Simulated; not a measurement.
# ReOs: a trial structure relaxed, part 2 of 2

Aim: relax a trial structure of ReOs and see where it ends.

DFT PBE, scalar-relativistic, plane waves, PAW. The steps go on from the part before.

## 5. Relaxation on the finer mesh

The end of the coarse run is made exact in the group found at a tolerance of 0.06 Å and reduced to its primitive cell.

File input.yaml:

```yaml
crystal:
  lattice:
    - [0.0, 2.7996128663, 2.7996128663]
    - [2.7996128663, 0.0, 2.7996128663]
    - [2.7996128663, 2.7996128663, 0.0]
  atoms:
    - { symbol: Re, position: [0.0, 0.0, 0.0] }
    - { symbol: Os, position: [0.75, 0.75, 0.75] }
basis:
  ecutwfc: 420
kpoints:
  mp_grid: { grid: [18, 18, 18] }
hamiltonian:
  xc: pbe
scf:
  occupations: { method: gaussian, width: 0.1 }
output:
  forces: true
  stress: true
  eigenvalues: true
  write_density: true
  write_potential: true
  elf: true
  volumetric_format: npy
relax:
  adjacent_minimum: "off"
  f_tol: 0.01
  max_steps: 80
  cell: { stress_tol: 0.05 }
```

Launch:

```
$ dft run input.yaml --threads 1 --pin off --max-ram 2560MiB --backend cpu --events-out ev --progress --plain --runs-dir out
```

The log of the run:

```text
Warning: RAYON_NUM_THREADS=1 ignored (pool sized by the plan → 1); use --threads N
Engine: dft, x86_64-unknown-linux-gnu
Pseudopotentials: kind: paw
Pseudopotential: Re, paw, valence charge 15, recommended cutoff 420 eV (normal), Re.paw
Pseudopotential: Os, paw, valence charge 16, recommended cutoff 420 eV (normal), Os.paw
Functional definition: PBE
  parameter kappa = 0.804
  parameter beta = 0.06672455060314922
  exchange = pbe_x(kappa = kappa, mu = beta*pi^2/3)
  correlation = pbe_c(beta = beta)
Crystal: 2 atoms, lattice volume = 43.886 Å³
Basis set: ecut = 420 eV, 869 PW (Γ), exchange–correlation on 54×54×54 points (8 copies of the dense FFT grid, shifted against one another)
Bands: 20, of which v1, the nominal top of the filled ones, is band 16 counted from 1 (15 counted from 0)
Symmetry: 24 space group operations
Space group: F-43m (ITA 216), of the structure as read, at distance tolerance 3.5e-5 Å
k-points: 195 of 5832 (time reversal used)
Non-local potential: Re, projectors of the file, l = 0: 3, l = 1: 2, l = 2: 2, l = 3: 1
Non-local potential: Os, projectors of the file, l = 0: 3, l = 1: 2, l = 2: 2, l = 3: 1
PAW form: soft (Blöchl's): semilocal exchange-correlation on the pseudo side does not see the compensation charge
PAW one-centre angular grid: Re, 590 points (default); XC on 64 Gauss nodes
PAW one-centre angular grid: Os, 590 points (default); XC on 64 Gauss nodes
Initial density: superposition of atomic densities (neutral atoms: chi_scale 0, normalization atom), corrected by the library's trained network
Initial wavefunctions: pseudopotential atomic-orbital guess
Functional: x = pbe(κ = 0.804, μ = 0.2195149727645171), c = pbe(β = 0.06672455060314922)
SCF iter   1: F=—  HF=-22249.877506 eV  |F-HF|=—  |Δ(HF+E_count)|=         —  Δρ=1.04e-2  dr2=8.46e-2  ethr=1.77e-3  ⟨swp⟩=5.0  Hψ=16085  notcnv=0
preconditioner: auto → Kerker (q_TF=auto, 2.575 Å⁻¹)  [metal: Δε(μ)=0.002 eV  Ē_g=5.618 eV  σ=0.100 eV  W_gap=0.01  n_scr=14 (ndim 8)  ℏωp=21.7 eV  f_vac=0.000  D(μ)=2.10/eV (n_scr^D=14)]
SCF iter   2: F=—  HF=-22249.871135 eV  |F-HF|=—  |Δ(HF+E_count)|=   6.37e-3  Δρ=5.61e-3  dr2=2.47e-2  ethr=2.73e-4  ⟨swp⟩=1.0  Hψ=5460  notcnv=0
SCF iter   3: F=—  HF=-22249.868763 eV  |F-HF|=—  |Δ(HF+E_count)|=   2.37e-3  Δρ=8.08e-4  dr2=3.65e-4  ethr=7.98e-5  ⟨swp⟩=2.3  Hψ=4982  notcnv=0
SCF iter   4: F=—  HF=-22249.868821 eV  |F-HF|=—  |Δ(HF+E_count)|=   5.81e-5  Δρ=2.30e-4  dr2=4.05e-5  ethr=1.18e-6  ⟨swp⟩=2.2  Hψ=5213  notcnv=0
SCF iter   5: F=—  HF=-22249.868827 eV  |F-HF|=—  |Δ(HF+E_count)|=   5.57e-6  Δρ=8.63e-5  dr2=4.69e-6  ethr=1.31e-7  ⟨swp⟩=1.1  Hψ=3904  notcnv=0
SCF iter   6: F=—  HF=-22249.868829 eV  |F-HF|=—  |Δ(HF+E_count)|=   1.83e-6  Δρ=2.23e-5  dr2=2.10e-7  ethr=1.51e-8  ⟨swp⟩=2.2  Hψ=5088  notcnv=0
SCF iter   7: F=-22249.868829 eV  HF=-22249.868829 eV  |F-HF|=6.58e-9  |Δ(HF+E_count)|=   1.75e-7  Δρ=3.40e-6  dr2=3.84e-9  ethr=3.23e-10  ⟨swp⟩=8.9  Hψ=23445  notcnv=0
SCF 1 converged in 7 iterations: F = -22249.868829 eV  dr2 = 3.84e-9
relax step   1: F+E_penalty+E_count = -22249.86882893 eV  Δ(F+E_penalty+E_count) = +0.000e0 eV  max|allowed force component| = 1.758e-16 eV/Å  Δτ_max = 0.0000 Å  P = +0.119 GPa  Ω = 43.886 Å³  (7 SCF iters, dr2 threshold 1.00e-7 eV, accepted)
Crystal: 2 atoms, lattice volume = 43.942 Å³
Initial density: handed on by an earlier stage of this run
Initial wavefunctions: those handed on with the density
iter 1 solved again at ethr=2.10e-8 eV; its pass at ethr=3.10e-3 eV (dr2=6.50e-6 eV) is discarded
SCF iter   1: F=—  HF=-22249.868798 eV  |F-HF|=—  |Δ(HF+E_count)|=         —  Δρ=9.56e-5  dr2=5.55e-6  ethr=2.10e-8  ⟨swp⟩=2.1  Hψ=19241  notcnv=0
preconditioner: auto → Kerker (q_TF=auto, 2.574 Å⁻¹)  [metal: Δε(μ)=0.004 eV  Ē_g=5.628 eV  σ=0.100 eV  W_gap=0.02  n_scr=14 (ndim 8)  ℏωp=21.7 eV  f_vac=0.000  D(μ)=2.17/eV (n_scr^D=14)]
SCF iter   2: F=—  HF=-22249.868800 eV  |F-HF|=—  |Δ(HF+E_count)|=   1.87e-6  Δρ=5.85e-5  dr2=2.23e-6  ethr=1.79e-8  ⟨swp⟩=1.0  Hψ=3900  notcnv=0
SCF iter   3: F=—  HF=-22249.868800 eV  |F-HF|=—  |Δ(HF+E_count)|=   5.33e-7  Δρ=1.07e-5  dr2=8.22e-8  ethr=7.19e-9  ⟨swp⟩=2.0  Hψ=5310  notcnv=0
iter 4 did not close the SCF: its close was put off for the readings that it lacked (scf_convergence_deferred on its scf_iter line)
SCF iter   4: F=-22249.868800 eV  HF=-22249.868800 eV  |F-HF|=2.46e-9  |Δ(HF+E_count)|=   3.09e-9  Δρ=2.49e-6  dr2=1.99e-9  ethr=2.65e-10  ⟨swp⟩=2.0  Hψ=5212  notcnv=0
iter 5 did not close the SCF: its close was put off for the readings that it lacked (scf_convergence_deferred on its scf_iter line)
SCF iter   5: F=-22249.868800 eV  HF=-22249.868800 eV  |F-HF|=2.91e-10  |Δ(HF+E_count)|=   2.43e-9  Δρ=7.54e-7  dr2=2.29e-10  ethr=6.41e-12  ⟨swp⟩=2.0  Hψ=5340  notcnv=0
SCF iter   6: F=-22249.868800 eV  HF=-22249.868800 eV  |F-HF|=1.46e-11  |Δ(HF+E_count)|=  3.35e-10  Δρ=9.88e-8  dr2=2.47e-12  ethr=1.00e-12  ⟨swp⟩=4.0  Hψ=17521  notcnv=0
SCF 2 converged in 6 iterations: F = -22249.868800 eV  dr2 = 2.47e-12
relax step   2: F+E_penalty+E_count = -22249.86879959 eV  Δ(F+E_penalty+E_count) = +2.934e-5 eV  max|allowed force component| = 2.637e-16 eV/Å  Δτ_max = 0.0000 Å  P = -0.127 GPa  Ω = 43.942 Å³  energy of the carried Pulay correction = -2.783e-5 eV  (6 SCF iters, rejected (line search))
Crystal: 2 atoms, lattice volume = 43.913 Å³
iter 1 solved again at ethr=5.66e-9 eV; its pass at ethr=3.10e-3 eV (dr2=1.75e-6 eV) is discarded
SCF iter   1: F=—  HF=-22249.868823 eV  |F-HF|=—  |Δ(HF+E_count)|=         —  Δρ=4.95e-5  dr2=1.51e-6  ethr=5.66e-9  ⟨swp⟩=2.1  Hψ=19246  notcnv=0
preconditioner: auto → Kerker (q_TF=auto, 2.574 Å⁻¹)  [metal: Δε(μ)=0.004 eV  Ē_g=5.632 eV  σ=0.100 eV  W_gap=0.02  n_scr=14 (ndim 8)  ℏωp=21.7 eV  f_vac=0.000  D(μ)=2.16/eV (n_scr^D=14)]
SCF iter   2: F=—  HF=-22249.868826 eV  |F-HF|=—  |Δ(HF+E_count)|=   2.34e-6  Δρ=3.03e-5  dr2=6.04e-7  ethr=4.86e-9  ⟨swp⟩=1.0  Hψ=3900  notcnv=0
SCF iter   3: F=—  HF=-22249.868825 eV  |F-HF|=—  |Δ(HF+E_count)|=   1.44e-7  Δρ=5.57e-6  dr2=2.25e-8  ethr=1.95e-9  ⟨swp⟩=2.0  Hψ=5307  notcnv=0
SCF iter   4: F=—  HF=-22249.868825 eV  |F-HF|=—  |Δ(HF+E_count)|=  9.53e-10  Δρ=1.29e-6  dr2=5.42e-10  ethr=7.25e-11  ⟨swp⟩=2.0  Hψ=5237  notcnv=0
SCF iter   5: F=—  HF=-22249.868825 eV  |F-HF|=—  |Δ(HF+E_count)|=  6.66e-10  Δρ=3.86e-7  dr2=5.89e-11  ethr=1.75e-12  ⟨swp⟩=2.0  Hψ=5342  notcnv=0
SCF iter   6: F=-22249.868825 eV  HF=-22249.868825 eV  |F-HF|=7.28e-12  |Δ(HF+E_count)|=  8.00e-11  Δρ=4.82e-8  dr2=5.68e-13  ethr=1.00e-12  ⟨swp⟩=5.5  Hψ=15736  notcnv=0
SCF 3 converged in 6 iterations: F = -22249.868825 eV  dr2 = 5.68e-13
relax step   3: F+E_penalty+E_count = -22249.86882545 eV  Δ(F+E_penalty+E_count) = +3.475e-6 eV  max|allowed force component| = 4.302e-16 eV/Å  Δτ_max = 0.0000 Å  P = -0.000 GPa  Ω = 43.913 Å³  energy of the carried Pulay correction = -1.344e-5 eV  (6 SCF iters, accepted)
Initial wavefunctions: pseudopotential atomic-orbital guess (no wavefunctions were taken with the density)
iter 1 solved again at ethr=2.46e-7 eV; its pass at ethr=3.10e-3 eV (dr2=7.62e-5 eV) is discarded
SCF iter   1: F=—  HF=-22249.868833 eV  |F-HF|=—  |Δ(HF+E_count)|=         —  Δρ=1.25e-6  dr2=4.90e-10  ethr=2.46e-7  ⟨swp⟩=3.0  Hψ=25976  notcnv=0
eigensolver tolerance schedule: the retry pair's looser diagonalisation over-reported the residual by 155386.86 of it (diagonalisation noise at an unbounded share of the residual, at the tolerance the schedule requests for it); recorded, not acted on — ethr = c·dr2/N_el stays at c = 1.0e-1
SCF iter   2: F=—  HF=-22249.868834 eV  |F-HF|=—  |Δ(HF+E_count)|=   9.55e-7  Δρ=8.22e-7  dr2=8.86e-11  ethr=1.58e-12  ⟨swp⟩=3.4  Hψ=9709  notcnv=0
SCF iter   3: F=—  HF=-22249.868834 eV  |F-HF|=—  |Δ(HF+E_count)|=  7.28e-12  Δρ=5.14e-7  dr2=3.69e-11  ethr=1.00e-12  ⟨swp⟩=1.0  Hψ=3900  notcnv=0
iter 4 did not close the SCF: its close was put off for the readings that it lacked (scf_convergence_deferred on its scf_iter line)
SCF iter   4: F=-22249.868834 eV  HF=-22249.868834 eV  |F-HF|=0.00e0  |Δ(HF+E_count)|=  7.28e-12  Δρ=3.55e-8  dr2=7.52e-13  ethr=1.00e-12  ⟨swp⟩=1.0  Hψ=3900  notcnv=0
iter 5 did not close the SCF: its close was put off for the readings that it lacked (scf_convergence_deferred on its scf_iter line)
SCF iter   5: F=-22249.868834 eV  HF=-22249.868834 eV  |F-HF|=0.00e0  |Δ(HF+E_count)|=    0.00e0  Δρ=1.75e-8  dr2=2.63e-13  ethr=1.00e-12  ⟨swp⟩=1.0  Hψ=3900  notcnv=0
iter 6 did not close the SCF: its close was put off for the readings that it lacked (scf_convergence_deferred on its scf_iter line)
SCF iter   6: F=-22249.868834 eV  HF=-22249.868834 eV  |F-HF|=1.09e-11  |Δ(HF+E_count)|=  7.28e-12  Δρ=7.39e-9  dr2=3.04e-14  ethr=1.00e-12  ⟨swp⟩=1.0  Hψ=3900  notcnv=0
iter 7 did not close the SCF: its close was put off for the readings that it lacked (scf_convergence_deferred on its scf_iter line)
SCF iter   7: F=-22249.868834 eV  HF=-22249.868834 eV  |F-HF|=3.64e-12  |Δ(HF+E_count)|=    0.00e0  Δρ=3.90e-9  dr2=9.65e-15  ethr=1.00e-12  ⟨swp⟩=1.0  Hψ=3900  notcnv=0
SCF iter   8: F=-22249.868834 eV  HF=-22249.868834 eV  |F-HF|=3.64e-12  |Δ(HF+E_count)|=  3.64e-12  Δρ=1.09e-9  dr2=6.80e-16  ethr=1.00e-12  ⟨swp⟩=2.0  Hψ=10542  notcnv=0
SCF 4 converged in 8 iterations: F = -22249.868834 eV  dr2 = 6.80e-16
relax step   4: F+E_penalty+E_count = -22249.86883422 eV  Δ(F+E_penalty+E_count) = -8.772e-6 eV  max|allowed force component| = 4.395e-16 eV/Å  Δτ_max = 0.0000 Å  P = -0.000 GPa  Ω = 43.913 Å³  stress off target by 1.01e-4 GPa  SCF on the basis re-selected at this cell (its energy is not comparable with the rows above)  (8 SCF iters)
basis re-selected at this cell: Δ(F+E_penalty+E_count) = -8.772e-6 eV, ΔP = +0.000 GPa vs the last step (what re-selecting the basis moved, of the pressure what is left beyond the Pulay correction that the steps carried, after the strain that the cell walked since its last selection, with what the two solves' SCF thresholds leave and, on support functions, any second-order correction that the steps lacked; it is no measure of the basis error at this ecutwfc). This SCF's stress stands 1.01e-4 GPa from its target on what of the cell is left free (relax.cell.stress_tol is 5.00e-2 GPa) and its largest allowed force component is 4.39e-16 eV/Å (relax.f_tol is 1.00e-2 eV/Å): within both
SCF converged after 8 iterations
Free energy (F): -22249.868834 eV
Harris-Foulkes:  -22249.868834 eV  (|F-HF|=3.64e-12)
Internal energy: -22249.858012 eV  (E = F + TS)
E sigma→0 (E₀):  -22249.863423 eV
Entropy (-TS):   -0.010822 eV (-5.411 meV/atom)
Fermi energy:    14.728261 eV
--- Per-component energies (eV) ---
  E_band       = -442.293724
  E_kinetic    = 1097.555013
  E_local      = -2807.192136  (includes V_loc(G=0)·N_el)
  E_nonlocal   = 51.898117
  E_hartree    = 1076.075972
  E_xc         = -666.105162
  E_vxc        = -581.953827  (∫ρ·V_xc dr)
  E_paw        = -17672.072680  (= ΣΔE_a)
  E_vpaw       = -354.752681  (= ΣTr[D̂ρ^β])
  E_aug_tail   = -0.000153  (compensation charges beyond the density's cutoff)
  E_ewald      = -3330.016983
  E_smearing   = -0.010822  (= −TS)
  E_closure    = 0.000000  (closes the sum)
  Σ components = -22249.868834   (vs F -22249.868834, Δ=0.00e0)
--- Forces (eV/Å), atoms counted from 1 ---
  atom   1  Re     0.00000000     0.00000000     0.00000000
  atom   2  Os    -0.00000000     0.00000000     0.00000000
  max |Σ_I F_I| component: 3.24e-16 eV/Å
--- Stress (GPa, compression-positive) ---
       -0.000101       0.000000       0.000000
        0.000000      -0.000101       0.000000
        0.000000       0.000000      -0.000101
  P = ⅓ Tr σ = -0.0001 GPa (-0.001 kbar)
--- Band table (eV; the first three rows and the last of 195) ---
  k-point 0: bands = ["-71.1219", "-65.0835", "-30.6599", "-30.6599", "-30.6599", "-26.9702", "-26.9702", "-26.9702", "7.4114", "11.0005", "11.0005", "11.6803", "11.6803", "11.6803", "14.6805", "14.6805", "14.6805", "17.9402", "17.9402", "25.4743"]
  k-point 1: bands = ["-71.1218", "-65.0836", "-30.6606", "-30.6606", "-30.6598", "-26.9707", "-26.9693", "-26.9693", "7.4683", "10.9634", "10.9634", "11.6714", "11.7409", "11.7409", "14.6069", "14.6712", "14.6712", "17.9337", "17.9337", "25.3900"]
  k-point 2: bands = ["-71.1216", "-65.0839", "-30.6626", "-30.6626", "-30.6593", "-26.9719", "-26.9668", "-26.9668", "7.6363", "10.8900", "10.8900", "11.6468", "11.8765", "11.8765", "14.4030", "14.6531", "14.6531", "17.9124", "17.9124", "25.0068"]
  k-point 194: bands = ["-71.1189", "-65.0885", "-30.7142", "-30.7108", "-30.6080", "-27.0340", "-26.9122", "-26.9067", "10.1972", "10.2017", "11.3706", "11.5191", "12.7887", "13.0344", "13.2712", "13.6437", "17.7934", "17.9250", "18.0765", "18.1444"]
--- Relaxed structure (3 steps of the walk, 2 accepted, 1 SCFs on fresh bases) ---
  F+E_penalty+E_count = -22249.86883422 eV   max|allowed force component| = 4.395e-16 eV/Å   (the final SCF, on the basis selected at the relaxed cell)
  cell:  # Å, volume = 43.9127 Å³
    - [-6.114446439474708e-34, 2.800184802937889, 2.800184802937889]
    - [2.800184802937889, -8.152595252632941e-34, 2.800184802937889]
    - [2.800184802937889, 2.800184802937889, -2.6495934571057065e-33]
  atoms:
    - { symbol: Re, position: [-2.5797271395588083e-34, 1.719818093039205e-35, 4.414199772133961e-34] }
    - { symbol: Os, position: [0.75, 0.75, 0.75] }
```

It took 57 s on 1 thread of AMD EPYC 7R13 (Zen 3), shared host; peak memory 0.51 GiB.

Step by step:

| step | energy from step 1 (eV/cell) | largest force component (eV/Å) | pressure (GPa) | volume (Å³) |
| --- | --- | --- | --- | --- |
| 1 | 0.0000 | 0.0000 | 0.12 | 43.89 |
| 2 | 0.0000 | 0.0000 | -0.13 | 43.94 |
| 3 | 0.0000 | 0.0000 | 0.00 | 43.91 |
| 4 | 0.0000 | 0.0000 | 0.00 | 43.91 |

Step 1 is the start. Step 4 repeats the geometry before it on a plane-wave basis chosen anew for that cell, so its energy need not be comparable with the rows above. Step 2 was tried and not accepted.

Lengths and angles in the start's conventional setting:

|  | before | after | change |
| --- | --- | --- | --- |
| a (Å) | 5.599 | 5.600 | 0.0 % |
| b (Å) | 5.599 | 5.600 | 0.0 % |
| c (Å) | 5.599 | 5.600 | 0.0 % |
| volume (Å³/atom) | 21.94 | 21.96 | +0.1 % |
| shortest distance (Å) | 2.425 | 2.425 | 0.0 % |
| space group (0.01 Å) | F-43m | F-43m | same |

The run keeps the 24 symmetry operations of the start, so it could not have lowered the symmetry.

Axes a, b and c in the maps are those of this run's conventional cell (a, b, c = 5.600, 5.600, 5.600 Å).

Density in a lattice plane of the grid's cell (edges 5.60 and 5.60 Å, at 0.000 of the third edge), which holds Re.

Values in e/Å³, 12 rows by 12 columns:
```
5.56 3.28 0.67 0.22 0.11 0.06 0.05 0.06 0.10 0.22 0.67 3.29
1.02 0.67 0.35 0.22 0.15 0.11 0.09 0.10 0.15 0.22 0.35 0.67
0.22 0.22 0.22 0.23 0.22 0.22 0.21 0.22 0.22 0.23 0.22 0.22
0.09 0.10 0.15 0.22 0.35 0.67 1.02 0.67 0.35 0.22 0.15 0.10
0.05 0.06 0.10 0.22 0.67 3.28 5.57 3.28 0.67 0.22 0.10 0.06
0.04 0.05 0.09 0.22 1.02 5.56 6.50 5.57 1.02 0.21 0.09 0.05
0.05 0.06 0.10 0.22 0.67 3.29 5.56 3.28 0.67 0.22 0.11 0.06
0.09 0.10 0.15 0.22 0.35 0.67 1.02 0.67 0.35 0.22 0.15 0.11
0.21 0.22 0.22 0.23 0.22 0.22 0.22 0.22 0.22 0.23 0.22 0.22
1.02 0.67 0.35 0.22 0.15 0.10 0.09 0.10 0.15 0.22 0.35 0.67
5.57 3.28 0.67 0.22 0.10 0.06 0.05 0.06 0.10 0.22 0.67 3.28
6.50 5.57 1.02 0.21 0.09 0.05 0.04 0.05 0.09 0.22 1.02 5.56
```
Columns run along the first of these edges and rows up along the second, over one cell in 12 and 12 even steps from the bottom left corner. Atoms in the plane (fractional): Re at (0.00, 0.00), Re at (0.50, 0.50).

ELF in the same plane.

Ten even steps from ' ' (0.07) to '@' (0.70):
```
##@@@@##--------::..          ..::--------##@@@@
@@@@##++--====--::..          ..::--====--++##@@
++++==--==++==--::::..........::::--==++==--==++
::::--==++++==----------------------==++++==--::
----==================------==================--
------------==++++==--::::::--==++++==----------
......::::--==++==--==++++++==--==++==--::::....
      ..::--====--++##@@@@@@##++--====--::..    
      ..::--------##@@@@##@@@@##--------::..    
      ..::----::==%%@@**::**@@%%==::----::..    
      ..::--------##@@@@##@@@@##--------::..    
      ..::--====--++##@@@@@@##++--====--::..    
......::::--==++==--==++++++==--==++==--::::....
------------==++++==--::::::--==++++==----------
----==================------==================--
::::--==++++==----------------------==++++==--::
++++==--==++==--::::..........::::--==++==--==++
@@@@##++--====--::..          ..::--====--++##@@
##@@@@##--------::..          ..::--------##@@@@
::**@@%%==::----::..          ..::----::==%%@@**
```
Columns run along the first of these edges and rows up along the second, over one cell in 24 and 20 even steps from the bottom left corner. Atoms in the plane (fractional): Re at (0.00, 0.00), Re at (0.50, 0.50).

Both are smooth fields of the valence electrons: close to the nuclei they are not physical.

Maxima of ELF outside the ion cores: 0.51 on the Os–Re line, 1.2 Å from Os.

## 6. Results

What follows sums up all 2 parts. Changes of volume or cell count from the first structure of part 1.

| quantity | value |
| --- | --- |
| symmetry at the end (tolerance 0.05 Å) | space group F-43m (No. 216) |
| conventional cell | a = 5.600 Å, b = 5.600 Å, c = 5.600 Å, α = 90.00°, β = 90.00°, γ = 90.00° |
| volume | 21.96 Å³/atom |
| energy over the elements | +1.38 eV/atom |
| gap on the mesh | none (metal) |

The space group F-43m (No. 216) is kept, and the volume per atom grows by 22.9 % from the first guess. The formation energy is positive, so the separate elements lie lower. No finished test with a distortion of lower symmetry is shown, so the end may be a saddle point. Spin-orbit coupling is left out for Os, Re. Other magnetic orders were not searched.
